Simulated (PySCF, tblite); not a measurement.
# C₆H₁₂BrFSi: geometry, infrared bands and NMR shifts

Wanted: the infrared bands and NMR shifts of C₆H₁₂BrFSi (`FC[Si@H](CBr)C1CCC1`), by calculation.

Programs: tblite 0.8.0 and PySCF 2.14.0, with density-fitted response routines of our own. Each step states its level of theory. These are calculated values for one molecule in the gas phase, unless marked as measured. Atoms are numbered from 0 throughout.

## (1) Starting geometry

21 atoms, charge 0, multiplicity 1; geometry from: force field or distance geometry start.

Bonds of the start (Å): F0–C1 1.37, C1–Si2 1.89, Si2–C3 1.88, C3–Br4 1.95, Si2–C5 1.82, C5–C6 1.53, C6–C7 1.53, C7–C8 1.52, C8–C5 1.52, C1–H9 1.10, C1–H10 1.12, Si2–H11 1.46, C3–H12 1.11, C3–H13 1.11, C5–H14 1.09, C6–H15 1.10, C6–H16 1.11, C7–H17 1.08, C7–H18 1.10, C8–H19 1.11, C8–H20 1.10.

## (2) Geometry optimisation with GFN2-xTB

Job settings and geometry (Å):

```
{"job": {"kind": "relax", "xc": "GFN2-xTB", "basis": "xTB"}, "charge": 0, "multiplicity": 1}
F     -3.169300    -1.925000    -0.602700
C     -2.209600    -1.061600    -1.059700
Si    -1.135400    -0.390400     0.348100
C     -1.663900     1.401400     0.555400
Br    -1.637000     1.934400     2.431100
C      0.581300    -0.421000    -0.270100
C      1.659100    -0.840800     0.726800
C      2.580700     0.053000    -0.098600
C      1.333100     0.897700    -0.319700
H     -2.635900    -0.206300    -1.596600
H     -1.539300    -1.601000    -1.774600
H     -1.377900    -1.165900     1.566600
H     -2.686100     1.502900     0.124900
H     -0.935700     2.041100     0.022800
H      0.709100    -0.953400    -1.215000
H      1.903000    -1.914300     0.725700
H      1.540600    -0.374900     1.731000
H      3.389300     0.524400     0.444300
H      2.817800    -0.451900    -1.046200
H      1.175000     1.529500     0.583600
H      1.292400     1.439200    -1.277500
```

Run with:

```sh
$ OMP_NUM_THREADS=1 python probes_run.py task.json out
```

This one command runs all jobs of the session in turn.

The log of the run:

```text
step      E/eV     max force
  0    -801.21951    1.748
  1    -801.38496    0.900
  2    -801.51957    0.675
  3    -801.60581    0.638
  4    -801.67741    0.520
  5    -801.71016    0.404
  6    -801.73685    0.306
  7    -801.75531    0.329
  8    -801.77412    0.376
  9    -801.79184    0.297
 10    -801.80991    0.326
 11    -801.82769    0.332
 12    -801.84316    0.310
 13    -801.85352    0.229
 14    -801.85968    0.159
 15    -801.86487    0.161
 16    -801.87100    0.162
 17    -801.87789    0.164
 18    -801.88488    0.175
 19    -801.89183    0.180
 20    -801.89886    0.193
 21    -801.90546    0.202
 22    -801.91053    0.161
 23    -801.91410    0.166
 24    -801.91742    0.151
 25    -801.92114    0.150
 26    -801.92483    0.138
 27    -801.92816    0.146
 28    -801.93141    0.140
 29    -801.93519    0.173
 30    -801.93978    0.197
 31    -801.94472    0.164
 32    -801.94972    0.141
 33    -801.95545    0.197
 34    -801.96261    0.304
 35    -801.97028    0.299
 36    -801.97647    0.170
 37    -801.98047    0.153
 38    -801.98301    0.212
 39    -801.98670    0.297
 40    -801.99134    0.202
 41    -802.00059    0.108
 42    -802.00243    0.119
 43    -802.00463    0.098
 44    -802.00605    0.110
 45    -802.00766    0.116
 46    -802.00978    0.108
 47    -802.01153    0.090
 48    -802.01373    0.082
 49    -802.01567    0.092
 50    -802.01744    0.097
 51    -802.01913    0.089
 52    -802.02099    0.084
 53    -802.02285    0.091
 54    -802.02442    0.089
 55    -802.02547    0.092
 56    -802.02656    0.090
 57    -802.02759    0.073
 58    -802.02935    0.076
 59    -802.02992    0.075
 60    -802.03093    0.061
 61    -802.03165    0.064
 62    -802.03265    0.071
 63    -802.03360    0.080
 64    -802.03451    0.068
 65    -802.03525    0.064
 66    -802.03593    0.059
 67    -802.03658    0.053
 68    -802.03720    0.060
 69    -802.03775    0.057
 70    -802.03826    0.052
 71    -802.03876    0.054
 72    -802.03926    0.055
 73    -802.03977    0.054
 74    -802.04028    0.048
 75    -802.04083    0.050
 76    -802.04137    0.052
 77    -802.04188    0.052
 78    -802.04239    0.058
 79    -802.04302    0.061
 80    -802.04385    0.057
 81    -802.04455    0.051
 82    -802.04513    0.051
 83    -802.04589    0.065
 84    -802.04702    0.109
 85    -802.04875    0.149
 86    -802.05014    0.149
 87    -802.05174    0.099
 88    -802.05313    0.082
 89    -802.05474    0.083
 90    -802.05605    0.098
 91    -802.05773    0.098
 92    -802.05874    0.059
 93    -802.05918    0.130
 94    -802.05967    0.065
 95    -802.06023    0.049
 96    -802.06128    0.098
 97    -802.06170    0.059
 98    -802.06202    0.037
 99    -802.06218    0.028
100    -802.06242    0.027
101    -802.06275    0.044
102    -802.06298    0.041
103    -802.06314    0.032
104    -802.06324    0.024
105    -802.06334    0.021
106    -802.06342    0.029
107    -802.06356    0.030
108    -802.06369    0.027
109    -802.06381    0.021
110    -802.06390    0.017
111    -802.06397    0.017
112    -802.06402    0.020
113    -802.06407    0.022
114    -802.06411    0.016
115    -802.06415    0.027
116    -802.06421    0.027
117    -802.06434    0.026
118    -802.06447    0.030
119    -802.06464    0.026
120    -802.06481    0.028
121    -802.06503    0.039
122    -802.06529    0.039
123    -802.06562    0.034
124    -802.06598    0.034
125    -802.06640    0.047
126    -802.06690    0.058
127    -802.06743    0.055
128    -802.06789    0.048
129    -802.06821    0.042
130    -802.06844    0.044
131    -802.06864    0.039
132    -802.06883    0.025
133    -802.06896    0.024
134    -802.06913    0.027
135    -802.06936    0.034
136    -802.06966    0.034
137    -802.06997    0.036
138    -802.07028    0.049
139    -802.07063    0.061
140    -802.07112    0.063
141    -802.07174    0.044
142    -802.07224    0.051
143    -802.07261    0.059
144    -802.07295    0.041
145    -802.07327    0.042
146    -802.07359    0.041
147    -802.07403    0.044
148    -802.07489    0.057
149    -802.07549    0.059
150    -802.07651    0.062
151    -802.07741    0.054
152    -802.07808    0.073
153    -802.07867    0.066
154    -802.07931    0.066
155    -802.08007    0.056
156    -802.08057    0.054
157    -802.08106    0.045
158    -802.08141    0.042
159    -802.08163    0.030
160    -802.08178    0.022
161    -802.08194    0.024
162    -802.08208    0.027
163    -802.08218    0.022
164    -802.08225    0.015
165    -802.08229    0.012
166    -802.08233    0.018
167    -802.08236    0.012
168    -802.08239    0.010
```

Along the way: (not every step is listed)

| step | energy from step 0 (eV) | largest force (eV/Å) |
| --- | --- | --- |
| 0 | 0.0000 | 1.7477 |
| 1 | -0.1654 | 0.9005 |
| 2 | -0.3001 | 0.6747 |
| 3 | -0.3863 | 0.6383 |
| 4 | -0.4579 | 0.5196 |
| 5 | -0.4906 | 0.4036 |
| 6 | -0.5173 | 0.3062 |
| 7 | -0.5358 | 0.3287 |
| 8 | -0.5546 | 0.3756 |
| 23 | -0.6946 | 0.1664 |
| 38 | -0.7635 | 0.2120 |
| 53 | -0.8033 | 0.0912 |
| 68 | -0.8177 | 0.0604 |
| 83 | -0.8264 | 0.0649 |
| 98 | -0.8425 | 0.0370 |
| 113 | -0.8446 | 0.0218 |
| 128 | -0.8484 | 0.0479 |
| 143 | -0.8531 | 0.0585 |
| 158 | -0.8619 | 0.0421 |
| 163 | -0.8627 | 0.0217 |
| 164 | -0.8627 | 0.0149 |
| 165 | -0.8628 | 0.0123 |
| 166 | -0.8628 | 0.0177 |
| 167 | -0.8628 | 0.0121 |
| 168 | -0.8629 | 0.0102 |

Distances of close pairs at the start and the end, largest changes first:

| bond | before (Å) | after (Å) | change (Å) |
| --- | --- | --- | --- |
| Si2–C5 | 1.825 | 1.901 | +0.076 |
| Si2–C3 | 1.880 | 1.914 | +0.034 |
| C5–C8 | 1.519 | 1.547 | +0.028 |
| C1–Si2 | 1.894 | 1.921 | +0.028 |
| C1–H10 | 1.119 | 1.091 | -0.028 |
| C6–H16 | 1.113 | 1.087 | -0.026 |
| C3–H12 | 1.114 | 1.088 | -0.026 |
| C8–H19 | 1.114 | 1.088 | -0.026 |

The end geometry stands in the next job.

## (3) Infrared spectrum with GFN2-xTB

Job settings and geometry (Å):

```
{"job": {"kind": "ir", "xc": "GFN2-xTB", "basis": "xTB"}, "charge": 0, "multiplicity": 1}
F     -3.607086    -0.656005    -0.923176
C     -2.288295    -0.879103    -1.269584
Si    -1.159625    -0.539680     0.247821
C     -1.728089     1.171663     0.888263
Br    -0.636692     1.726206     2.411001
C      0.662769    -0.572876    -0.290707
C      1.740388    -0.748113     0.801933
C      2.585323     0.336087     0.121866
C      1.368536     0.733807    -0.722501
H     -2.082215    -0.226775    -2.121997
H     -2.229866    -1.915257    -1.606439
H     -1.430222    -1.522834     1.304732
H     -2.754999     1.147465     1.245770
H     -1.639892     1.964839     0.148527
H      0.801356    -1.332825    -1.063766
H      2.185986    -1.737979     0.873087
H      1.399053    -0.446407     1.788942
H      2.983546     1.107645     0.776297
H      3.395128    -0.076352    -0.476826
H      0.886875     1.631901    -0.342821
H      1.539101     0.851534    -1.790892
```

The log of the run:

```text
mode    cm-1     km/mol
  1      37.9      1.34
  2      41.2      4.27
  3      58.8      5.74
  4      70.6      4.57
  5      91.2      0.59
  6     105.9      0.60
  7     153.4      0.45
  8     173.1      2.17
  9     251.0      4.15
 10     276.6      8.01
 11     354.5      9.15
 12     535.4     11.23
 13     573.6      3.16
 14     620.9     74.72
 15     629.2    160.25
 16     696.8     42.36
 17     722.2     11.39
 18     727.0     93.64
 19     757.1     73.11
 20     776.7     82.96
 21     821.7      5.75
 22     851.1     19.97
 23     995.0      0.97
 24     999.8      7.17
 25    1025.6     50.10
 26    1037.3      0.78
 27    1050.7      9.58
 28    1057.7      8.88
 29    1075.4     11.36
 30    1116.3     17.62
 31    1174.0      2.07
 32    1183.5      0.60
 33    1194.4      1.28
 34    1201.1     13.91
 35    1226.0      2.17
 36    1241.0      4.07
 37    1256.1      0.13
 38    1263.6      1.88
 39    1274.7      1.77
 40    1281.9      7.62
 41    1420.6     15.91
 42    1445.7      2.25
 43    1473.7      0.87
 44    1480.5      1.00
 45    1495.5      6.04
 46    2239.0    229.81
 47    2943.1     29.20
 48    2951.6     25.68
 49    2974.3     28.91
 50    2995.6     10.18
 51    2997.6      6.95
 52    3004.8     32.82
 53    3005.6      4.83
 54    3015.5     18.47
 55    3020.5     76.25
 56    3023.7     48.87
 57    3031.0     68.57
```

The strongest bands and the atoms that carry them (share of the mass-weighted mode):

| cm⁻¹ | km/mol | atoms |
| --- | --- | --- |
| 621 | 74.7 | H11 59 %, H12 14 % |
| 629 | 160.2 | H11 62 %, C3 14 % |
| 727 | 93.6 | H12 15 %, C3 15 %, Si2 13 %, C1 11 % |
| 757 | 73.1 | H10 19 %, H9 14 %, C1 13 %, Si2 11 % |
| 777 | 83.0 | Si2 23 %, C3 14 % |
| 2239 | 229.8 | H11 97 % |
| 3020 | 76.2 | H18 42 %, H19 26 %, H17 17 % |
| 3031 | 68.6 | H16 69 %, H17 16 % |

## (4) Nuclear shieldings: PBE0/pcSseg-1

Same as in step 3 but for these lines:

```diff
@@ -1,2 +1,2 @@
-{"job": {"kind": "ir", "xc": "GFN2-xTB", "basis": "xTB"}, "charge": 0, "multiplicity": 1}
+{"job": {"kind": "nmr", "xc": "PBE0", "basis": "pcSseg-1"}, "charge": 0, "multiplicity": 1}
 F     -3.607086    -0.656005    -0.923176
```

With the program's defaults for keys left out, this is: GIAO PBE0/pcSseg-1 NMR shielding, non-relativistic, gas phase.

The log of the run:

```text
coarse grid: 79792 points
cycle   1  E = -3198.1318735456  dE = -3.722e-01  |g| = 8.608e-01  |ddm| = 4.152e+00
cycle   2  E = -3198.1042014763  dE =  2.767e-02  |g| = 7.797e-01  |ddm| = 9.456e-01
cycle   3  E = -3198.1926880941  dE = -8.849e-02  |g| = 2.084e-01  |ddm| = 6.610e-01
cycle   4  E = -3198.1998949138  dE = -7.207e-03  |g| = 3.687e-02  |ddm| = 1.385e-01
cycle   5  E = -3198.2000560115  dE = -1.611e-04  |g| = 9.619e-03  |ddm| = 2.802e-02
cycle   6  E = -3198.2000758857  dE = -1.987e-05  |g| = 2.176e-03  |ddm| = 9.947e-03
cycle   7  E = -3198.2000767765  dE = -8.908e-07  |g| = 7.142e-04  |ddm| = 2.400e-03
final grid: 168320 points
cycle   8  E = -3198.2001226285  dE = -6.637e-08  |g| = 9.122e-04  |ddm| = 3.185e-03
cycle   9  E = -3198.2001224872  dE =  1.413e-07  |g| = 1.217e-03  |ddm| = 2.098e-03
cycle  10  E = -3198.2001228121  dE = -3.249e-07  |g| = 7.480e-05  |ddm| = 1.162e-03
cycle  11  E = -3198.2001228133  dE = -1.230e-09  |g| = 1.138e-05  |ddm| = 8.397e-05
cycle  12  E = -3198.2001228133  dE = -1.637e-11  |g| = 5.407e-06  |ddm| = 1.814e-05
converged SCF energy = -3198.2001228133

GIAO shielding tensors (ppm)
atom      isotropic    diamagn.    paramagn.     s11        s22        s33       span
  0 F      476.544     470.288       6.256    427.701    485.387    516.545     88.844
  1 C      108.244     250.702    -142.458     58.182     84.956    181.594    123.412
  2 Si     369.360     879.488    -510.128    348.361    371.039    388.681     40.320
  3 C      163.922     252.191     -88.268    142.343    150.174    199.249     56.906
  4 Br    2510.744    3123.253    -612.508   2170.086   2333.598   3028.549    858.464
  5 C      170.213     252.690     -82.477    155.054    171.371    184.213     29.159
  6 C      160.843     248.430     -87.586    144.973    157.763    179.793     34.820
  7 C      163.940     252.619     -88.679    148.834    164.341    178.646     29.812
  8 C      163.746     247.202     -83.456    148.511    162.518    180.208     31.697
  9 H       27.116      30.835      -3.719     22.145     28.477     30.725      8.581
 10 H       26.960      29.648      -2.688     22.158     28.023     30.700      8.542
 11 H       27.260      28.954      -1.694     24.366     25.090     32.325      7.960
 12 H       28.435      28.811      -0.376     20.475     27.673     37.156     16.681
 13 H       28.770      31.124      -2.354     22.932     27.163     36.217     13.285
 14 H       29.864      33.328      -3.464     26.095     29.452     34.046      7.951
 15 H       29.666      30.221      -0.556     25.856     26.738     36.403     10.546
 16 H       28.849      30.618      -1.769     24.730     30.083     31.735      7.005
 17 H       29.529      29.606      -0.077     25.155     27.492     35.941     10.786
 18 H       29.371      30.145      -0.774     26.190     26.725     35.199      9.009
 19 H       29.265      31.854      -2.589     25.509     30.280     32.005      6.495
 20 H       29.753      30.960      -1.207     25.895     26.982     36.384     10.490
```

It took 2.9 min on 1 thread of AMD EPYC, shared host; peak memory 1.1 GiB.

The references, computed at this level on geometries of the same kind, shield at (ppm): 1H TMS 31.72, 13C TMS 186.9, 29Si TMS 349.2, 19F CFCl3 170.9, 79Br HBr 2622. Their shielding less the atom's gives the shift. The references are single molecules in the gas phase, so shifts against H2O, NH3, PH3, H3PO4 or CFCl3 are not on the usual liquid scales and can be off by tens of ppm.

| atoms | environment | σ (ppm) | δ (ppm) | δ scaled to CDCl3 |
| --- | --- | --- | --- | --- |
| C1 | sp3 CH2 bonded to F and Si | 108.2 | 78.7 | 74.9 |
| C6 | sp3 CH2 in a ring | 160.8 | 26.1 | 23.5 |
| C8 | sp3 CH2 in a ring | 163.7 | 23.2 | 20.7 |
| C3 | sp3 CH2 bonded to Br and Si | 163.9 | 23.0 | 5.7 |
| C7 | sp3 CH2 in a ring | 163.9 | 23.0 | 20.5 |
| C5 | sp3 CH bonded to Si | 170.2 | 16.7 | 14.4 |
| H10 | hydrogen on an sp3 CH2 bonded to F and Si | 26.96 | 4.76 | 4.59 |
| H9 | hydrogen on an sp3 CH2 bonded to F and Si | 27.12 | 4.60 | 4.44 |
| H11 | hydrogen on a silicon bonded to 3 C | 27.26 | 4.46 | – |
| H12 | hydrogen on an sp3 CH2 bonded to Br and Si | 28.43 | 3.28 | 3.20 |
| H13 | hydrogen on an sp3 CH2 bonded to Br and Si | 28.77 | 2.95 | 2.88 |
| H16 | hydrogen on an sp3 CH2 in a ring | 28.85 | 2.87 | 2.81 |
| H19 | hydrogen on an sp3 CH2 in a ring | 29.26 | 2.45 | 2.42 |
| H18 | hydrogen on an sp3 CH2 in a ring | 29.37 | 2.35 | 2.32 |
| H17 | hydrogen on an sp3 CH2 in a ring | 29.53 | 2.19 | 2.17 |
| H15 | hydrogen on an sp3 CH2 in a ring | 29.67 | 2.05 | 2.04 |
| H20 | hydrogen on an sp3 CH2 in a ring | 29.75 | 1.96 | 1.96 |
| H14 | hydrogen on an sp3 CH bonded to Si | 29.86 | 1.85 | 1.85 |
| F0 | fluorine on an sp3 carbon | 476.5 | -305.6 | – |
| Si2 | silicon bonded to 3 C, H | 369.4 | -20.2 | – |
| Br4 | bromine bonded to C | 2511 | 111 | – |

The scaled column applies a straight-line fit of computed shieldings to shifts measured in CDCl3, with any fitted terms for Cl, Br or S neighbours, and one for carbons that bear F (root-mean-square error 0.16 ppm for H, 1.9 ppm for C).

Charges from the same density, by scheme (e):

| atoms | Mulliken | IAO | Hirshfeld | ESP fit |
| --- | --- | --- | --- | --- |
| F0 | -0.35 | -0.33 | -0.13 | -0.22 |
| C1 | -0.14 | -0.24 | -0.07 | -0.08 |
| Si2 | 0.90 | 0.90 | 0.35 | 0.52 |
| C3 | -0.50 | -0.57 | -0.14 | -0.72 |
| Br4 | -0.19 | -0.06 | -0.03 | -0.05 |
| C5 | -0.61 | -0.40 | -0.11 | -0.39 |
| C6 | -0.16 | -0.25 | -0.07 | 0.14 |
| C7 | -0.22 | -0.26 | -0.07 | -0.29 |
| C8 | -0.17 | -0.25 | -0.07 | 0.13 |

Mayer bond orders: F0–C1 0.84, C1–Si2 0.91, Si2–C3 0.84, C3–Br4 0.98, Si2–C5 0.85, C5–C6 1.01, C6–C7 1.05, C7–C8 1.05, C8–C5 1.01.

Ring of atoms C5, C6, C7, C8: NICS(0) 1.4, NICS(1) 0.4, NICS(1)zz 3.2 ppm (means of both faces).

## (5) Results

| quantity | value |
| --- | --- |
| strongest single infrared mode (GFN2-xTB) | 2239 cm⁻¹, 230 km/mol |
| zero-point energy (GFN2-xTB) | 103.6 kcal/mol |
| 13C shifts against TMS (PBE0/pcSseg-1) | 78.7, 26.1, 23.2, 23.0, 23.0, 16.7 ppm |
| 1H shifts against TMS (PBE0/pcSseg-1) | 4.76, 4.60, 4.46, 3.28, 2.95, 2.87, 2.45, 2.35, 2.19, 2.05, 1.96, 1.85 ppm |
| 19F shifts against CFCl3 (PBE0/pcSseg-1) | -305.6 ppm |
| 29Si shifts against TMS (PBE0/pcSseg-1) | -20.2 ppm |
| 79Br shifts against HBr (PBE0/pcSseg-1) | 111 ppm |

In words: The optimisation took 168 steps and gained 0.863 eV; among the close pairs (by a distance rule), Si2–C5 changed most, from 1.825 to 1.901 Å. All 57 modes are real, so the xTB geometry is a minimum. The strongest single mode, at 2239 cm⁻¹, moves mainly H11. Unscaled tight-binding wavenumbers are off by several per cent, some by more. Its intensities can rank the bands wrongly. C3 stands next to heavy halogen, whose spin-orbit shielding this run leaves out, so the computed shift lies too far downfield, most of all for carbon beside Br or I. C1 (sp3 CH2 bonded to F and Si) lies farthest downfield among carbon, at 78.7 ppm; pulled downfield by the heteroatom. At PBE0/pcSseg-1: The widest tensor belongs to Br4: span 858 ppm, with a paramagnetic part of -613 ppm. Spin-orbit coupling is left out, which matters for shieldings and couplings at and beside the heavy atoms.
